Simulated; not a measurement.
# Ga2As: a trial structure relaxed, part 2 of 2

Aim: relax Ga2As from this start, ThCu2 type (P6/mmm, No. 191), and see where it ends.

DFT PBE, scalar-relativistic, plane waves, PAW. Earlier steps stand in the parts before.

## (4) Relaxing cell and atoms

File input.yaml:

```yaml
crystal:
  lattice:
    - [4.5894841783, 0.0, 0.0]
    - [-2.2947420891, 3.9746098887, 0.0]
    - [0.0, 0.0, 3.269417268]
  atoms:
    - { symbol: Ga, position: [0.3333333333, 0.6666666667, 0.5] }
    - { symbol: Ga, position: [0.6666666667, 0.3333333333, 0.5] }
    - { symbol: As, position: [0.0, 0.0, 0.0] }
basis:
  ecutwfc: 420
kpoints:
  mp_grid: { grid: [12, 12, 14] }
hamiltonian:
  xc: pbe
scf:
  occupations: { method: gaussian, width: 0.1 }
output:
  forces: true
  stress: true
  eigenvalues: true
relax:
  adjacent_minimum: "off"
  f_tol: 0.01
  max_steps: 80
  cell: { stress_tol: 0.05 }
```

Run with:

```bash
> dft run input.yaml --threads 1 --pin off --max-ram 2560MiB --backend cpu --events-out ev --progress --plain --runs-dir out
```

Standard output:

```text
Warning: RAYON_NUM_THREADS=1 ignored (pool sized by the plan → 1); use --threads N
Engine: dft, x86_64-unknown-linux-gnu
Pseudopotentials: kind: paw
Pseudopotential: Ga, paw, valence charge 13, recommended cutoff 420 eV (normal), Ga.paw
Pseudopotential: As, paw, valence charge 15, recommended cutoff 420 eV (normal), As.paw
Functional definition: PBE
  parameter kappa = 0.804
  parameter beta = 0.06672455060314922
  exchange = pbe_x(kappa = kappa, mu = beta*pi^2/3)
  correlation = pbe_c(beta = beta)
Crystal: 3 atoms, lattice volume = 59.639 Å³
Basis set: ecut = 420 eV, 1169 PW (Γ), exchange–correlation on 64×64×48 points (8 copies of the dense FFT grid, shifted against one another)
Bands: 25, of which v1, the nominal top of the filled ones, is band 21 counted from 1 (20 counted from 0)
Symmetry: 24 space group operations
Space group: P6/mmm (ITA 191), of the structure as read, at distance tolerance 3.9e-5 Å
k-points: 152 of 2016
Non-local potential: Ga, projectors of the file, l = 0: 2, l = 1: 2, l = 2: 3, l = 3: 1
Non-local potential: As, projectors of the file, l = 0: 2, l = 1: 2, l = 2: 3, l = 3: 1
PAW form: soft (Blöchl's): semilocal exchange-correlation on the pseudo side does not see the compensation charge
PAW one-centre angular grid: Ga, 590 points (default); XC on 64 Gauss nodes
PAW one-centre angular grid: As, 590 points (default); XC on 64 Gauss nodes
Initial density: superposition of atomic densities (neutral atoms: chi_scale 0, normalization atom), corrected by the library's trained network
Initial wavefunctions: pseudopotential atomic-orbital guess
Functional: x = pbe(κ = 0.804, μ = 0.2195149727645171), c = pbe(β = 0.06672455060314922)
SCF iter   1: F=—  HF=-12421.590143 eV  |F-HF|=—  |Δ(HF+E_count)|=         —  Δρ=3.73e-3  dr2=2.53e-2  ethr=1.77e-3  ⟨swp⟩=5.3  Hψ=14682  notcnv=0
preconditioner: auto → Kerker (q_TF=auto, 2.563 Å⁻¹)  [metal: Δε(μ)=0.016 eV  Ē_g=14.492 eV  σ=0.100 eV  W_gap=0.09  n_scr=20 (ndim 8)  ℏωp=26.8 eV  f_vac=0.000  D(μ)=1.18/eV (n_scr^D=6)]
SCF iter   2: F=—  HF=-12421.585179 eV  |F-HF|=—  |Δ(HF+E_count)|=   4.96e-3  Δρ=2.08e-3  dr2=8.00e-3  ethr=6.16e-5  ⟨swp⟩=1.0  Hψ=5020  notcnv=0
SCF iter   3: F=—  HF=-12421.583470 eV  |F-HF|=—  |Δ(HF+E_count)|=   1.71e-3  Δρ=6.15e-4  dr2=4.72e-4  ethr=1.95e-5  ⟨swp⟩=2.0  Hψ=6716  notcnv=0
SCF iter   4: F=—  HF=-12421.583259 eV  |F-HF|=—  |Δ(HF+E_count)|=   2.11e-4  Δρ=3.49e-4  dr2=9.59e-5  ethr=1.15e-6  ⟨swp⟩=2.0  Hψ=6866  notcnv=0
SCF iter   5: F=—  HF=-12421.583239 eV  |F-HF|=—  |Δ(HF+E_count)|=   2.03e-5  Δρ=8.00e-5  dr2=5.43e-6  ethr=2.34e-7  ⟨swp⟩=2.0  Hψ=4553  notcnv=0
SCF iter   6: F=—  HF=-12421.583238 eV  |F-HF|=—  |Δ(HF+E_count)|=   9.09e-7  Δρ=3.35e-5  dr2=4.20e-7  ethr=1.33e-8  ⟨swp⟩=2.0  Hψ=6883  notcnv=0
SCF iter   7: F=—  HF=-12421.583238 eV  |F-HF|=—  |Δ(HF+E_count)|=   1.85e-7  Δρ=1.31e-5  dr2=1.07e-7  ethr=2.44e-10  ⟨swp⟩=6.6  Hψ=17496  notcnv=0
SCF iter   8: F=-12421.583238 eV  HF=-12421.583238 eV  |F-HF|=1.72e-8  |Δ(HF+E_count)|=   8.11e-8  Δρ=4.87e-6  dr2=1.69e-8  ethr=2.44e-10  ⟨swp⟩=4.0  Hψ=13007  notcnv=0
SCF 1 converged in 8 iterations: F = -12421.583238 eV  dr2 = 1.69e-8
relax step   1: F+E_penalty+E_count = -12421.58323753 eV  Δ(F+E_penalty+E_count) = +0.000e0 eV  max|allowed force component| = 1.295e-16 eV/Å  Δτ_max = 0.0000 Å  P = +0.112 GPa  Ω = 59.639 Å³  (8 SCF iters, dr2 threshold 1.00e-7 eV, accepted)
Crystal: 3 atoms, lattice volume = 58.641 Å³
Basis set: ecut = 420 eV, 1145 PW (Γ), exchange–correlation on 64×64×48 points (8 copies of the dense FFT grid, shifted against one another)
Initial density: handed on by an earlier stage of this run
Initial wavefunctions: those handed on with the density
iter 1 solved again at ethr=1.28e-5 eV; its pass at ethr=3.10e-3 eV (dr2=5.26e-3 eV) is discarded
SCF iter   1: F=—  HF=-12421.627311 eV  |F-HF|=—  |Δ(HF+E_count)|=         —  Δρ=1.95e-3  dr2=5.33e-3  ethr=1.28e-5  ⟨swp⟩=2.0  Hψ=23592  notcnv=0
preconditioner: auto → Kerker (q_TF=auto, 2.570 Å⁻¹)  [metal: Δε(μ)=0.032 eV  Ē_g=14.584 eV  σ=0.100 eV  W_gap=0.18  n_scr=20 (ndim 8)  ℏωp=27.0 eV  f_vac=0.000  D(μ)=0.94/eV (n_scr^D=6)]
SCF iter   2: F=—  HF=-12421.626418 eV  |F-HF|=—  |Δ(HF+E_count)|=   8.93e-4  Δρ=1.26e-3  dr2=2.23e-3  ethr=1.28e-5  ⟨swp⟩=1.0  Hψ=3800  notcnv=0
SCF iter   3: F=—  HF=-12421.625853 eV  |F-HF|=—  |Δ(HF+E_count)|=   5.65e-4  Δρ=3.53e-4  dr2=9.46e-5  ethr=5.44e-6  ⟨swp⟩=2.9  Hψ=6741  notcnv=0
SCF iter   4: F=—  HF=-12421.625789 eV  |F-HF|=—  |Δ(HF+E_count)|=   6.40e-5  Δρ=2.10e-4  dr2=3.53e-5  ethr=2.31e-7  ⟨swp⟩=2.0  Hψ=6924  notcnv=0
SCF iter   5: F=—  HF=-12421.625783 eV  |F-HF|=—  |Δ(HF+E_count)|=   5.72e-6  Δρ=6.72e-5  dr2=3.31e-6  ethr=8.60e-8  ⟨swp⟩=2.0  Hψ=6122  notcnv=0
SCF iter   6: F=—  HF=-12421.625781 eV  |F-HF|=—  |Δ(HF+E_count)|=   2.20e-6  Δρ=2.91e-5  dr2=6.94e-7  ethr=8.06e-9  ⟨swp⟩=2.0  Hψ=6925  notcnv=0
SCF iter   7: F=-12421.625781 eV  HF=-12421.625781 eV  |F-HF|=3.80e-8  |Δ(HF+E_count)|=   5.53e-8  Δρ=1.18e-5  dr2=8.23e-8  ethr=7.32e-10  ⟨swp⟩=6.0  Hψ=17953  notcnv=0
SCF 2 converged in 7 iterations: F = -12421.625781 eV  dr2 = 8.23e-8
relax step   2: F+E_penalty+E_count = -12421.62578059 eV  Δ(F+E_penalty+E_count) = -4.254e-2 eV  max|allowed force component| = 8.635e-17 eV/Å  Δτ_max = 0.0000 Å  P = +0.567 GPa  Ω = 58.641 Å³  energy of the carried Pulay correction = +2.732e-4 eV  (7 SCF iters, dr2 threshold 3.00e-7 eV, accepted)
Crystal: 3 atoms, lattice volume = 58.781 Å³
Basis set: ecut = 420 eV, 1131 PW (Γ), exchange–correlation on 64×64×48 points (8 copies of the dense FFT grid, shifted against one another)
iter 1 solved again at ethr=2.26e-5 eV; its pass at ethr=3.10e-3 eV (dr2=9.26e-3 eV) is discarded
SCF iter   1: F=—  HF=-12421.669473 eV  |F-HF|=—  |Δ(HF+E_count)|=         —  Δρ=3.11e-3  dr2=8.81e-3  ethr=2.26e-5  ⟨swp⟩=2.0  Hψ=27123  notcnv=0
preconditioner: auto → none  [metal: Δε(μ)=0.024 eV  Ē_g=14.572 eV  σ=0.100 eV  W_gap=0.13  n_scr=8 (ndim 8)  ℏωp=27.0 eV  f_vac=0.000  D(μ)=1.59/eV (n_scr^D=8)]
SCF iter   2: F=—  HF=-12421.666963 eV  |F-HF|=—  |Δ(HF+E_count)|=   2.51e-3  Δρ=1.18e-3  dr2=1.02e-3  ethr=2.15e-5  ⟨swp⟩=2.0  Hψ=4613  notcnv=0
SCF iter   3: F=—  HF=-12421.666809 eV  |F-HF|=—  |Δ(HF+E_count)|=   1.54e-4  Δρ=1.75e-4  dr2=1.54e-5  ethr=2.48e-6  ⟨swp⟩=2.2  Hψ=5690  notcnv=0
SCF iter   4: F=—  HF=-12421.666804 eV  |F-HF|=—  |Δ(HF+E_count)|=   5.65e-6  Δρ=9.91e-5  dr2=2.66e-6  ethr=3.76e-8  ⟨swp⟩=3.2  Hψ=8545  notcnv=0
iter 5 did not close the SCF: its close was put off for the readings that it lacked (scf_convergence_deferred on its scf_iter line)
SCF iter   5: F=-12421.666802 eV  HF=-12421.666802 eV  |F-HF|=4.03e-7  |Δ(HF+E_count)|=   1.31e-6  Δρ=1.94e-5  dr2=2.47e-7  ethr=6.50e-9  ⟨swp⟩=3.0  Hψ=7646  notcnv=0
SCF iter   6: F=-12421.666802 eV  HF=-12421.666802 eV  |F-HF|=1.67e-9  |Δ(HF+E_count)|=   1.38e-7  Δρ=4.86e-6  dr2=6.43e-9  ethr=6.02e-10  ⟨swp⟩=5.4  Hψ=23543  notcnv=0
SCF 3 converged in 6 iterations: F = -12421.666802 eV  dr2 = 6.43e-9
relax step   3: F+E_penalty+E_count = -12421.66680226 eV  Δ(F+E_penalty+E_count) = -4.102e-2 eV  max|allowed force component| = 8.327e-17 eV/Å  Δτ_max = 0.0000 Å  P = +0.371 GPa  Ω = 58.781 Å³  energy of the carried Pulay correction = +2.842e-4 eV  (6 SCF iters, dr2 threshold 3.00e-7 eV, accepted)
[... 11 lines left out ...]
relax step   4: F+E_penalty+E_count = -12421.67653550 eV  Δ(F+E_penalty+E_count) = -9.733e-3 eV  max|allowed force component| = 1.018e-16 eV/Å  Δτ_max = 0.0000 Å  P = +0.440 GPa  Ω = 58.773 Å³  energy of the carried Pulay correction = +3.315e-4 eV  (6 SCF iters, dr2 threshold 3.00e-7 eV, accepted)
[... 10 lines left out ...]
relax step   5: F+E_penalty+E_count = -12421.68103415 eV  Δ(F+E_penalty+E_count) = -4.499e-3 eV  max|allowed force component| = 5.397e-17 eV/Å  Δτ_max = 0.0000 Å  P = -0.631 GPa  Ω = 59.801 Å³  energy of the carried Pulay correction = +5.801e-5 eV  (6 SCF iters, dr2 threshold 3.00e-7 eV, accepted)
[... 12 lines left out ...]
relax step   6: F+E_penalty+E_count = -12421.68591530 eV  Δ(F+E_penalty+E_count) = -4.881e-3 eV  max|allowed force component| = 3.392e-17 eV/Å  Δτ_max = 0.0000 Å  P = +0.085 GPa  Ω = 59.047 Å³  energy of the carried Pulay correction = +2.531e-4 eV  (6 SCF iters, dr2 threshold 3.00e-7 eV, accepted)
[... 12 lines left out ...]
relax step   7: F+E_penalty+E_count = -12421.68647565 eV  Δ(F+E_penalty+E_count) = -5.604e-4 eV  max|allowed force component| = 7.093e-17 eV/Å  Δτ_max = 0.0000 Å  P = +0.065 GPa  Ω = 59.000 Å³  energy of the carried Pulay correction = +2.590e-4 eV  (6 SCF iters, dr2 threshold 3.00e-7 eV, accepted)
[... 13 lines left out ...]
relax step   8: F+E_penalty+E_count = -12421.68657005 eV  Δ(F+E_penalty+E_count) = -9.440e-5 eV  max|allowed force component| = 4.780e-17 eV/Å  Δτ_max = 0.0000 Å  P = -0.001 GPa  Ω = 59.100 Å³  energy of the carried Pulay correction = +2.371e-4 eV  (6 SCF iters, dr2 threshold 6.81e-8 eV, accepted)
[... 13 lines left out ...]
relax step   9: F+E_penalty+E_count = -12421.68658593 eV  Δ(F+E_penalty+E_count) = -1.588e-5 eV  max|allowed force component| = 6.476e-17 eV/Å  Δτ_max = 0.0000 Å  P = -0.001 GPa  Ω = 59.092 Å³  energy of the carried Pulay correction = +2.384e-4 eV  (6 SCF iters, dr2 threshold 1.29e-8 eV, accepted)
Basis set: ecut = 420 eV, 1143 PW (Γ), exchange–correlation on 72×72×40 points (8 copies of the dense FFT grid, shifted against one another)
Initial wavefunctions: pseudopotential atomic-orbital guess (no wavefunctions were taken with the density)
iter 1 solved again at ethr=3.81e-8 eV; its pass at ethr=3.10e-3 eV (dr2=1.56e-5 eV) is discarded
SCF iter   1: F=—  HF=-12421.684230 eV  |F-HF|=—  |Δ(HF+E_count)|=         —  Δρ=1.02e-3  dr2=1.47e-5  ethr=3.81e-8  ⟨swp⟩=2.9  Hψ=23311  notcnv=0
preconditioner: auto → none  [metal: Δε(μ)=0.003 eV  Ē_g=14.547 eV  σ=0.100 eV  W_gap=0.02  n_scr=8 (ndim 8)  ℏωp=26.9 eV  f_vac=0.000  D(μ)=0.91/eV (n_scr^D=6)]
SCF iter   2: F=—  HF=-12421.686234 eV  |F-HF|=—  |Δ(HF+E_count)|=   2.00e-3  Δρ=5.13e-4  dr2=4.14e-6  ethr=3.59e-8  ⟨swp⟩=2.3  Hψ=6215  notcnv=0
SCF iter   3: F=—  HF=-12421.686880 eV  |F-HF|=—  |Δ(HF+E_count)|=   6.46e-4  Δρ=6.18e-5  dr2=3.55e-7  ethr=1.01e-8  ⟨swp⟩=2.0  Hψ=6086  notcnv=0
SCF iter   4: F=—  HF=-12421.686887 eV  |F-HF|=—  |Δ(HF+E_count)|=   6.87e-6  Δρ=7.93e-6  dr2=2.00e-9  ethr=8.66e-10  ⟨swp⟩=2.0  Hψ=6141  notcnv=0
SCF iter   5: F=—  HF=-12421.686887 eV  |F-HF|=—  |Δ(HF+E_count)|=   1.42e-7  Δρ=1.90e-6  dr2=1.86e-10  ethr=4.87e-12  ⟨swp⟩=2.0  Hψ=6918  notcnv=0
SCF iter   6: F=-12421.686887 eV  HF=-12421.686887 eV  |F-HF|=2.18e-11  |Δ(HF+E_count)|=   8.00e-9  Δρ=1.58e-7  dr2=4.13e-12  ethr=1.00e-12  ⟨swp⟩=5.4  Hψ=17080  notcnv=0
SCF 10 converged in 6 iterations: F = -12421.686887 eV  dr2 = 4.13e-12
relax step  10: F+E_penalty+E_count = -12421.68688695 eV  Δ(F+E_penalty+E_count) = -3.010e-4 eV  max|allowed force component| = 5.243e-17 eV/Å  Δτ_max = 0.0000 Å  P = +0.016 GPa  Ω = 59.092 Å³  stress off target by 3.10e-2 GPa  SCF on the basis re-selected at this cell (its energy is not comparable with the rows above)  (6 SCF iters)
basis re-selected at this cell: Δ(F+E_penalty+E_count) = -3.010e-4 eV, ΔP = +0.017 GPa vs the last step (what re-selecting the basis moved, of the pressure what is left beyond the Pulay correction that the steps carried, after the strain that the cell walked since its last selection, with what the two solves' SCF thresholds leave and, on support functions, any second-order correction that the steps lacked; it is no measure of the basis error at this ecutwfc). The dense FFT grid was sized anew with the basis: this SCF ran on 36×36×20 points, the steps before it on 32×32×24, so part of this shift can come from that change (see relax.cell in the input reference). This SCF's stress stands 3.10e-2 GPa from its target on what of the cell is left free (relax.cell.stress_tol is 5.00e-2 GPa) and its largest allowed force component is 5.24e-17 eV/Å (relax.f_tol is 1.00e-2 eV/Å): within both
SCF converged after 6 iterations
Free energy (F): -12421.686887 eV
Harris-Foulkes:  -12421.686887 eV  (|F-HF|=2.18e-11)
Internal energy: -12421.682317 eV  (E = F + TS)
E sigma→0 (E₀):  -12421.684602 eV
Entropy (-TS):   -0.004570 eV (-1.523 meV/atom)
Fermi energy:    10.033048 eV
--- Per-component energies (eV) ---
  E_band       = -299.723872
  E_kinetic    = 330.228899
  E_local      = -5134.015499  (includes V_loc(G=0)·N_el)
  E_nonlocal   = 172.370533
  E_hartree    = 2550.837079
  E_xc         = -217.892172
  E_vxc        = -195.150639  (∫ρ·V_xc dr)
  E_paw        = -5803.568402  (= ΣΔE_a)
  E_vpaw       = -574.831121  (= ΣTr[D̂ρ^β])
  E_aug_tail   = -0.000204  (compensation charges beyond the density's cutoff)
  E_ewald      = -4319.642550
  E_smearing   = -0.004570  (= −TS)
  E_closure    = -0.000000  (closes the sum)
  Σ components = -12421.686887   (vs F -12421.686887, Δ=0.00e0)
--- Forces (eV/Å), atoms counted from 1 ---
  atom   1  Ga     0.00000000    -0.00000000     0.00000000
  atom   2  Ga    -0.00000000     0.00000000    -0.00000000
  atom   3  As    -0.00000000    -0.00000000     0.00000000
  max |Σ_I F_I| component: 9.25e-18 eV/Å
--- Stress (GPa, compression-positive) ---
        0.030998       0.000000       0.000000
        0.000000       0.030998       0.000000
        0.000000       0.000000      -0.014881
  P = ⅓ Tr σ = 0.0157 GPa (0.157 kbar)
--- Band table (eV; the first three rows and the last of 152) ---
  k-point 0: bands = ["-25.8458", "-25.8056", "-25.8056", "-25.7928", "-25.7928", "-5.0389", "-4.9147", "-4.8750", "-4.8750", "-4.8044", "-4.8044", "-4.7831", "-4.7831", "-4.7091", "-4.7091", "-2.8000", "3.3379", "6.8482", "6.8943", "6.8943", "8.4576", "8.4576", "13.9189", "18.5953", "19.4090"]
  k-point 1: bands = ["-25.8433", "-25.8064", "-25.8064", "-25.7927", "-25.7927", "-5.0268", "-4.8996", "-4.8744", "-4.8744", "-4.8033", "-4.8033", "-4.7901", "-4.7901", "-4.7140", "-4.7140", "-2.7120", "3.4089", "6.9329", "6.9805", "6.9805", "8.5508", "8.5508", "12.9487", "18.3435", "19.2536"]
  k-point 2: bands = ["-25.8362", "-25.8085", "-25.8085", "-25.7925", "-25.7925", "-4.9931", "-4.8728", "-4.8728", "-4.8571", "-4.8094", "-4.8094", "-4.8005", "-4.8005", "-4.7278", "-4.7278", "-2.4489", "3.6143", "7.1886", "7.2367", "7.2367", "8.8273", "8.8273", "11.1587", "16.7008", "18.6650"]
  k-point 151: bands = ["-25.8211", "-25.8211", "-25.7946", "-25.7912", "-25.7912", "-4.9681", "-4.9618", "-4.8747", "-4.8747", "-4.8589", "-4.8589", "-4.7912", "-4.6641", "-4.6521", "-4.6521", "1.0091", "4.9851", "5.9417", "5.9417", "6.9323", "6.9323", "12.6679", "12.6679", "12.7060", "15.1476"]
--- Relaxed structure (9 steps of the walk, 9 accepted, 1 SCFs on fresh bases) ---
  F+E_penalty+E_count = -12421.68688695 eV   max|allowed force component| = 5.243e-17 eV/Å   (the final SCF, on the basis selected at the relaxed cell)
  cell:  # Å, volume = 59.0923 Å³
    - [4.8682450166292695, -3.0620773013444005e-11, 0.0]
    - [-2.4341225082881164, 4.216023856263255, 0.0]
    - [0.0, 0.0, 2.8790920031081786]
  atoms:
    - { symbol: Ga, position: [0.3333333333333333, 0.6666666666666666, 0.5] }
    - { symbol: Ga, position: [0.6666666666666666, 0.33333333333333337, 0.5] }
    - { symbol: As, position: [7.854396750619171e-35, -1.0767960731944383e-35, 0.0] }
```

It took 66 s on 1 thread of Intel Xeon 6975P-C (Granite Rapids), shared host; peak memory 0.51 GiB.

Relaxation path:

| step | E - E(step 1) (eV/cell) | largest force component (eV/Å) | pressure (GPa) | volume (Å³) |
| --- | --- | --- | --- | --- |
| 1 | 0.0000 | 0.0000 | 0.11 | 59.64 |
| 2 | -0.0425 | 0.0000 | 0.57 | 58.64 |
| 3 | -0.0836 | 0.0000 | 0.37 | 58.78 |
| 4 | -0.0933 | 0.0000 | 0.44 | 58.77 |
| 5 | -0.0978 | 0.0000 | -0.63 | 59.80 |
| 6 | -0.1027 | 0.0000 | 0.09 | 59.05 |
| 7 | -0.1032 | 0.0000 | 0.06 | 59.00 |
| 8 | -0.1033 | 0.0000 | 0.00 | 59.10 |
| 9 | -0.1033 | 0.0000 | 0.00 | 59.09 |
| 10 | -0.1036 | 0.0000 | 0.02 | 59.09 |

Step 1 is the start. Step 10 repeats the geometry before it on a plane-wave basis chosen anew for that cell, so its energy need not be comparable with the rows above.

|  | before | after | change |
| --- | --- | --- | --- |
| a (Å) | 4.589 | 4.868 | +6.1 % |
| b (Å) | 4.589 | 4.868 | +6.1 % |
| c (Å) | 3.269 | 2.879 | -11.9 % |
| volume (Å³/atom) | 19.88 | 19.70 | -0.9 % |
| shortest distance (Å) | 2.650 | 2.811 | +6.1 % |
| space group (0.01 Å) | P6/mmm | P6/mmm | same |

The run keeps the 24 symmetry operations of the start, so it could not have lowered the symmetry.

## (5) Results

What follows sums up all 2 parts. Changes of volume or cell count from the first structure of part 1.

Formation energies count from the elements, computed with the same settings in runs not shown here.

| quantity | value |
| --- | --- |
| cell | a = 4.868 Å, b = 4.868 Å, c = 2.879 Å, α = 90.00°, β = 90.00°, γ = 120.00° |
| space group | P6/mmm (No. 191) |
| volume | 19.70 Å³/atom |
| gap on the mesh | none (metal) |
| formation energy from the elements | +0.164 eV/atom |

In words: The space group stayed P6/mmm, and from the first guess the volume went from 18.10 to 19.70 Å³/atom. The formation energy of +0.16 eV/atom is positive, so the elements lie lower than this structure; another structure of the compound can lie lower.
